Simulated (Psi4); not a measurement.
# BNH3OF (SMILES NB(O)F) at BHLYP/6-311+G(d,p)

What is the vertical ionisation energy of BNH3OF at BHLYP/6-311+G**? The job is set up through a Python script.

The calculation is run with Psi4 1.11.

1 further run of the same task is left out (set aside as unsound or not needed).

## Step 1: The system as given

BNH3OF has 7 atoms, charge 0, and is taken as a singlet. As SMILES, `NB(O)F`. The shape is that of a PBE0-D4/def2-TZVP optimisation. This is one conformer, not always the lowest.

Bond lengths: N1–B2 1.406 Å, B2–O3 1.363 Å, B2–F4 1.337 Å, N1–H5 1.004 Å, N1–H6 1.003 Å, O3–H7 0.957 Å. Angles: N1–B2–O3 125.7°, N1–B2–F4 118.3°, O3–B2–F4 116.0°, B2–N1–H5 121.1°, B2–N1–H6 124.7°, B2–O3–H7 114.6°, H5–N1–H6 114.2°.

## Step 2: The energy at BHLYP/6-311+G(d,p)

Contents of run.py:

```python
import psi4

psi4.set_memory('2200 MB')
psi4.set_num_threads(1)
psi4.core.set_output_file('output.dat', False)

molecule = psi4.geometry("""
0 1
N
B 1 1.406194
O 2 1.363324 1 125.71711
F 2 1.337002 3 116.00091 1 -179.98159
H 1 1.004008 2 121.05448 4 0.01506
H 1 1.002539 5 114.21939 2 -179.9679
H 3 0.957441 2 114.61203 4 -179.97068
units angstrom
symmetry c1
no_reorient
no_com
""")

psi4.set_options({
    'reference': 'rks',
    'puream': True,
    'e_convergence': 1e-09,
    'd_convergence': 1e-08,
    'scf_type': 'pk',
    'dft_radial_points': 99,
    'dft_spherical_points': 590,
})

e_tot, wfn = psi4.energy("bhhlyp/6-311+G**", molecule=molecule, return_wfn=True)
print(f'bhhlyp/6-311+G** energy: {e_tot:.10f} Eh')
```

The run is started by

```sh
$ python run.py
```

output.dat:

```text
[...]
  Running in c1 symmetry.
[...]
  Nuclear repulsion =  114.658726401180559
[...]
  Multiplicity = 1
[...]
  Nalpha       = 16
  Nbeta        = 16
[...]
    Number of basis functions: 106
[...]
   @RKS iter   1:  -256.29580189063620   -5.88271e-01   8.66552e-03 DIIS/ADIIS
[...]
   @RKS iter  11:  -256.60384716248217   -3.75167e-12   3.64838e-09 DIIS
[...]
    Orbital Energies [Eh]
    ---------------------
    Doubly Occupied:
       1A    -25.286981     2A    -19.695167     3A    -14.796886
       4A     -7.156516     5A     -1.355366     6A     -1.172526
       7A     -0.998603     8A     -0.673108     9A     -0.627637
      10A     -0.598344    11A     -0.562721    12A     -0.539467
      13A     -0.492868    14A     -0.457322    15A     -0.438756
      16A     -0.354662
[...]
  @RKS Final Energy:  -256.60384716248217
   => Energetics <=
    Nuclear Repulsion Energy =            114.6587264011805587
    One-Electron Energy =                -580.4546569737866548
    Two-Electron Energy =                 225.3903462304360517
    DFT Exchange-Correlation Energy =     -16.1982628203121166
    Empirical Dispersion Energy =           0.0000000000000000
    VV10 Nonlocal Energy =                  0.0000000000000000
    Total Energy =                       -256.6038471624821682
[...]
 Multipole Moments:
 ------------------------------------------------------------------------------------
     Multipole            Electronic (a.u.)      Nuclear  (a.u.)        Total (a.u.)
 ------------------------------------------------------------------------------------
 L = 1.  Multiply by 2.5417464519 to convert [e a0] to [Debye]
 Dipole X            :          0.0000193            0.0001743            0.0001937
 Dipole Y            :          2.1662450           -2.9396802           -0.7734352
 Dipole Z            :          2.6589649           -3.9666874           -1.3077226
 Magnitude           :                                                    1.5193223
[...]
```

The script printed:

```text
bhhlyp/6-311+G** energy: -256.6038471625 Eh
```

Run time: 18 s. Hardware: 1 thread of Intel Xeon Platinum 8375C at 2.90GHz (Ice Lake), shared host; peak memory 0.96 GiB.

## Step 3: The doublet cation: energy and forces at UBHLYP/6-311+G(d,p)

Contents of bfh3no.py:

```python
import psi4

psi4.set_memory('2200 MB')
psi4.set_num_threads(1)
psi4.core.set_output_file('bfh3no.out', False)

molecule = psi4.geometry("""
1 2
N     -1.00495635     1.42371966    -0.06066021
B      0.07426624    -0.95563450    -0.54575290
O      2.09060401    -1.97344099     0.69352949
F     -0.93503649    -2.37765341    -2.37406293
H     -2.49519437     2.04411675    -1.05767971
H     -0.39703146     2.63484514     1.26328191
H      2.78299966    -0.92445402     1.99498387
units bohr
symmetry c1
""")

options = {'reference': 'uks', 'puream': True, 'e_convergence': 1e-09, 'd_convergence': 1e-08, 'scf_type': 'pk', 'dft_radial_points': 99, 'dft_spherical_points': 590, 'maxiter': 100}
psi4.set_options(options)

e_tot, wfn = psi4.gradient("bhhlyp/6-311+G**", molecule=molecule, return_wfn=True)
psi4.oeprop(wfn, "QUADRUPOLE", "DIPOLE", "LOWDIN_CHARGES")
print('gradient / Eh bohr^-1')
print(e_tot.np.round(6))
print(f'energy = {wfn.energy():.10f} Eh')
```

The run is started by

```sh
$ python bfh3no.py
```

bfh3no.out:

```text
[...]
  Running in c1 symmetry.
[...]
  Nuclear repulsion =  114.658705495019618
[...]
  Multiplicity = 2
[...]
  Nalpha       = 16
  Nbeta        = 15
[...]
    Number of basis functions: 106
[...]
   @UKS iter   1:  -256.04947933846893   -3.41949e-01   6.25954e-03 ADIIS/DIIS
[...]
   @UKS iter  15:  -256.20679236950218   -3.97904e-12   4.13591e-09 DIIS
[...]
   @S^2 Observed:                7.612569338E-01
[...]
  @UKS Final Energy:  -256.20679236950218
   => Energetics <=
    Nuclear Repulsion Energy =            114.6587054950196176
    One-Electron Energy =                -571.4273507830989729
    Two-Electron Energy =                 216.5744880097953455
    DFT Exchange-Correlation Energy =     -16.0126350912181294
    Empirical Dispersion Energy =           0.0000000000000000
    VV10 Nonlocal Energy =                  0.0000000000000000
    Total Energy =                       -256.2067923695021818
[...]
  -Total Gradient:
     Atom            X                  Y                   Z
    ------   -----------------  -----------------  -----------------
       1        0.018126652804    -0.042315403813    -0.009645778810
       2       -0.049867988505     0.118162167786     0.027517290754
       3        0.035939341605    -0.037634569120     0.009885376815
       4       -0.005129022511    -0.031112617278    -0.024213730125
       5        0.011939814344    -0.004549517736     0.008267996667
       6       -0.003871480484    -0.009308315704    -0.009413548502
       7       -0.007133633375     0.006744182331    -0.002402898710
[...]
 Multipole Moments:
 ------------------------------------------------------------------------------------
     Multipole            Electronic (a.u.)      Nuclear  (a.u.)        Total (a.u.)
 ------------------------------------------------------------------------------------
 L = 1.  Multiply by 2.5417464519 to convert [e a0] to [Debye]
 Dipole X            :         -0.8596310            0.3641782           -0.4954528
 Dipole Y            :         -1.0961285            4.0138763            2.9177478
 Dipole Z            :         -1.4864671            2.8517547            1.3652875
 Magnitude           :                                                    3.2592539
 L = 2.  Multiply by 1.3450342976 to convert [e a0^2] to [Debye ang]
 Quadrupole XX       :        -75.5289543           63.9898232          -11.5391312
 Quadrupole XY       :         28.3788931          -30.6841640           -2.3052709
[...]
```

The script printed:

```text
gradient / Eh bohr^-1
[[ 0.018127 -0.042315 -0.009646]
 [-0.049868  0.118162  0.027517]
 [ 0.035939 -0.037635  0.009885]
 [-0.005129 -0.031113 -0.024214]
 [ 0.01194  -0.00455   0.008268]
 [-0.003871 -0.009308 -0.009414]
 [-0.007134  0.006744 -0.002403]]
energy = -256.2067923695 Eh
```

Wall time 44 s (1 thread of Intel Xeon Platinum 8375C at 2.90GHz (Ice Lake), shared host); peak memory 0.97 GiB.

## Step 4: What came out

At BHLYP/6-311+G**:

```
                                          quantity          value
                      singlet BNH3OF: total energy  -256.60385 Eh
                     singlet BNH3OF: dipole moment         3.86 D
                       singlet BNH3OF: HOMO energy       -9.65 eV
                       singlet BNH3OF: LUMO energy       -0.02 eV
                     singlet BNH3OF: HOMO–LUMO gap        9.63 eV
                      doublet cation: total energy  -256.20679 Eh
doublet cation: HOMO energy (highest over α and β)      -17.73 eV
 doublet cation: LUMO energy (lowest over α and β)      -12.08 eV
                              doublet cation: ⟨S²⟩          0.761
          doublet cation: largest force on an atom     6.745 eV/Å
vertical ionisation energy (to the doublet cation)      10.804 eV
```

**Reading.** The vertical ionisation energy comes to 10.80 eV (249 kcal/mol). −ε(HOMO) before ionisation, 9.65 eV, is 1.15 eV below this ionisation energy.
